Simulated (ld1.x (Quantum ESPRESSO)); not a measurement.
# Pseudopotential generation for silicon: PAW, PBE

Aim: build the potential from the settings below, then test how well it stands in for the atom: other configurations, scattering, ghost states and the plane-wave cutoff that it needs.

Program: ld1.x (Quantum ESPRESSO) 7.5. Reference atom: PBE, scalar-relativistic, spherical and spin-unpolarised. All values are calculated.

## Step 1: Starting point

The settings as typed:

```
element                 : silicon (Si, Z = 14)
type                    : PAW
frozen core             : [He]
valence charge          : 12
reference configuration : 2s2 2p6 3s2 3p2
partial waves           : 2s (bound): rcut 0.80, rcutus 0.90 bohr; 3s (bound): rcut 0.80, rcutus 0.90 bohr; 2p (bound): rcut 0.80, rcutus 0.90 bohr; 3p (bound): rcut 0.80, rcutus 0.90 bohr; 3d channel at 0.45 Ry: rcut 0.65, rcutus 0.75 bohr; 3d channel at 2.75 Ry: rcut 0.65, rcutus 0.75 bohr
local potential         : all-electron potential smoothed inside 0.85 bohr (lloc = -1)
core correction         : a·sin(br)/r model core inside 0.45 bohr
augmentation charge     : BESSEL, radius 0.55 bohr
```

An earlier all-electron run gives the scale for the radii.

All-electron outer shells of the reference configuration (PBE, scalar-relativistic, ld1.x):

| shell | level (eV) | outermost node (bohr) | outermost maximum (bohr) |
| --- | --- | --- | --- |
| 1s | -1785.94 | – | 0.07 |
| 2s | -139.50 | 0.15 | 0.45 |
| 2p | -95.56 | – | 0.39 |
| 3s | -10.81 | 0.72 | 1.80 |
| 3p | -4.08 | 0.72 | 2.17 |

## Step 2: The generation run

Si.in

```
 &input
   title='Si', zed=14., rel=1, dft='PBE', iswitch=3,
   config='[Ne] 3s2 3p2 3d-2',
   nld=3, rlderiv=1.00, eminld=-12.0, emaxld=5.0, deld=0.04
 /
 &inputp
   pseudotype=3, lpaw=.true., tm=.true., lloc=-1, rcloc=0.85,
   nlcc=.true., rcore=0.45,
   which_augfun='BESSEL', rmatch_augfun=0.55,
   file_pseudopw='Si.UPF', file_wfcaegen='ae.wfc', file_wfcncgen='nc.wfc', file_beta='beta', file_chi='chi', file_wfcusgen='us.wfc'
 /
6
2S  1  0   2.00   0.00  0.80  0.90  0.0
3S  2  0   2.00   0.00  0.80  0.90  0.0
2P  2  1   6.00   0.00  0.80  0.90  0.0
3P  3  1   2.00   0.00  0.80  0.90  0.0
3D  3  2  -2.00   0.45  0.65  0.75  0.0
3D  3  2  -2.00   2.75  0.65  0.75  0.0
 &test
   configts(1)='2s2 2p6 3s2 3p2'
 /
```

Command:

```
$ ld1.x < Si.in > Si.out
```

Output in Si.out (without the banner and most projector matrices):

```text
     Program LD1 v.7.5
     --------------------------- All-electron run ----------------------------

     Si
     scalar relativistic calculation

     atomic number is 14.00
     dft =PBE   lsd =0 sic =0 latt =0  beta=0.20 tr2=1.0E-14
     Exchange-correlation= PBE
                           (   1   4   3   4   0   0   0)
     mesh =1141 r(mesh) = 100.57892 a.u. xmin = -7.00 dx = 0.01250
     1 Ry =  13.60569312 eV, c = 137.03599908

     n l     nl                  e(Ry)          e(Ha)          e(eV)
     1 0     1S 1( 2.00)      -131.2640       -65.6320     -1785.9374
     2 0     2S 1( 2.00)       -10.2531        -5.1266      -139.5006
     2 1     2P 1( 6.00)        -7.0235        -3.5117       -95.5594
     3 0     3S 1( 2.00)        -0.7947        -0.3974       -10.8128
     3 1     3P 1( 2.00)        -0.3000        -0.1500        -4.0812

     final scf error:  5.1E-15 reached in  24 iterations

     Etot =    -579.674871 Ry,    -289.837435 Ha,   -7886.878406 eV

     Ekin =     581.106155 Ry,     290.553077 Ha,    7906.352011 eV
     Encl =   -1383.798685 Ry,    -691.899343 Ha,  -18827.540255 eV
     Eh   =     264.316384 Ry,     132.158192 Ha,    3596.207606 eV
     Exc  =     -41.298724 Ry,     -20.649362 Ha,    -561.897768 eV

     normalization and overlap integrals

     s(1S/1S) =  1.000000  <r> =   0.1113  <r2> =    0.0167  r(max) =   0.0723
     s(2S/2S) =  1.000000  <r> =   0.5680  <r2> =    0.3856  r(max) =   0.4543
     s(2P/2P) =  1.000000  <r> =   0.5376  <r2> =    0.3649  r(max) =   0.3861
     s(3S/3S) =  1.000000  <r> =   2.1632  <r2> =    5.4537  r(max) =   1.7967
     s(3P/3P) =  1.000000  <r> =   2.7953  <r2> =    9.4191  r(max) =   2.1672

     ------------------------ End of All-electron run ------------------------

     --------------------- Generating PAW atomic setup --------------------

      Generating local potential from pseudized AE potential:
      Matching radius rcloc =   0.8500

      Local pseudo, rcloc= 0.849 Estimated cut-off energy=    33.20 Ry

      Computing core charge for nlcc:

       r > 0.45 : true rho core
       r < 0.45 : rho core = a sin(br)/r    a=   0.20  b=   6.29

      Integrated core pseudo-charge :   0.02
      Wfc-us  2S rcutus= 0.892  Estimated cut-off energy=    65.17 Ry
      Wfc-us  3S rcutus= 0.892  Estimated cut-off energy=   132.79 Ry
      Wfc-us  2P rcutus= 0.892  Estimated cut-off energy=   102.91 Ry
      Wfc-us  3P rcutus= 0.892  Estimated cut-off energy=   194.60 Ry
      Wfc-us  3D rcutus= 0.749  Estimated cut-off energy=   184.85 Ry
      Wfc-us  3D rcutus= 0.749  Estimated cut-off energy=   187.29 Ry

     Required augmentation: BESSEL   radius:    0.550000
     Suggested rho cutoff for augmentation: 322.50 Ry

     Estimated PAW energy = -220.967201 Ryd

     The PAW screened D coefficients
     1.45991     1.29649     0.00000     0.00000     0.00000     0.00000
     1.29649     0.32578     0.00000     0.00000     0.00000     0.00000
     0.00000     0.00000    -6.71215    -1.23214     0.00000     0.00000
     0.00000     0.00000    -1.23214    -0.74674     0.00000     0.00000
     0.00000     0.00000     0.00000     0.00000    -0.39281    -0.41286
     0.00000     0.00000     0.00000     0.00000    -0.41286    -0.43261

     The PAW descreened D coefficients (US)
    -0.14513    -1.01674     0.00000     0.00000     0.00000     0.00000
    -1.01674    -0.94795     0.00000     0.00000     0.00000     0.00000
     0.00000     0.00000     4.04595    -0.81544     0.00000     0.00000
     0.00000     0.00000    -0.81544    -1.19168     0.00000     0.00000
     0.00000     0.00000     0.00000     0.00000    -0.43307    -0.44120
     0.00000     0.00000     0.00000     0.00000    -0.44120    -0.44797

     ------------------- End of pseudopotential generation -------------------

     [... the all-electron block is printed once more ...]


     Computing logarithmic derivative in   1.00472
     Computing logarithmic derivative in   1.00472
     Computing the partial wave expansion
     R is outside the sphere for l=    0 j= 0.00
     R is outside the sphere for l=    0 j= 0.00
     R is outside the sphere for l=    1 j= 0.00
     R is outside the sphere for l=    1 j= 0.00
     R is outside the sphere for l=    2 j= 0.00
     R is outside the sphere for l=    2 j= 0.00

     ---------------------- Testing the pseudopotential ----------------------

     Si
     scalar relativistic calculation

     atomic number is 14.00   valence charge is 12.00
     dft = SLA  PW   PBX  PBC   lsd =0 sic =0 latt =0  beta=0.20 tr2=1.0E-14
     mesh =1141 r(mesh) = 100.57892 xmin = -7.00 dx = 0.01250

     n l     nl             e AE (Ry)        e PS (Ry)    De AE-PS (Ry)
     1 0     2S   1( 2.00)      -10.25310      -10.25291       -0.00019
     2 1     2P   1( 6.00)       -7.02349       -7.02326       -0.00023
     2 0     3S   1( 2.00)       -0.79473       -0.79471       -0.00002
     3 1     3P   1( 2.00)       -0.29996       -0.29995       -0.00002

     eps = 3.4E-15  iter =  6

     Etot =    -579.674871 Ry,    -289.837435 Ha,   -7886.878406 eV
     Etotps =  -220.967012 Ry,    -110.483506 Ha,   -3006.409356 eV

     Ekin =     209.875952 Ry,     104.937976 Ha,    2855.507791 eV
     Encl =    -535.216111 Ry,    -267.608056 Ha,   -7281.986166 eV
     Ehrt =     145.672267 Ry,      72.836133 Ha,    1981.972155 eV
     Ecxc =     -41.299119 Ry,     -20.649559 Ha,    -561.903136 eV
     (Ecc =      -0.012136 Ry,      -0.006068 Ha,      -0.165113 eV)

     ---------------------- End of pseudopotential test ----------------------
```

It took 1.6 s on 1 thread of Neoverse-V1, shared host. (Generation and the later configuration tests together.)

All-electron and pseudo partial waves u(r) = r·R(r), from the program's wave files:

```csv
r (bohr),2p AE,2p PS,2s AE,2s PS
0.045,0.1298,0.0187,-0.6174,0.2278
0.090,0.3853,0.0733,-0.5201,0.4485
0.135,0.6531,0.1597,-0.1588,0.6558
0.180,0.8849,0.2711,0.2550,0.8434
0.225,1.0645,0.3993,0.6277,1.0067
0.270,1.1907,0.5349,0.9246,1.1416
0.315,1.2683,0.6682,1.1393,1.2459
0.360,1.3048,0.7904,1.2784,1.3184
0.405,1.3086,0.8939,1.3539,1.3597
0.450,1.2871,0.9732,1.3788,1.3714
0.495,1.2472,1.0252,1.3652,1.3564
0.540,1.1942,1.0489,1.3237,1.3184
0.585,1.1325,1.0460,1.2627,1.2618
0.630,1.0655,1.0201,1.1892,1.1914
0.675,0.9960,0.9760,1.1084,1.1117
0.720,0.9259,0.9193,1.0243,1.0272
0.765,0.8567,0.8555,0.9398,0.9416
0.810,0.7895,0.7896,0.8572,0.8579
0.855,0.7251,0.7252,0.7779,0.7780
0.900,0.6639,0.6639,0.7028,0.7028
0.945,0.6063,0.6063,0.6326,0.6326
0.990,0.5524,0.5524,0.5675,0.5675
1.035,0.5022,0.5022,0.5076,0.5076
1.080,0.4558,0.4558,0.4528,0.4528
1.125,0.4130,0.4130,0.4031,0.4031
1.170,0.3736,0.3736,0.3580,0.3580
```

(Continued in part 2 of 2.)
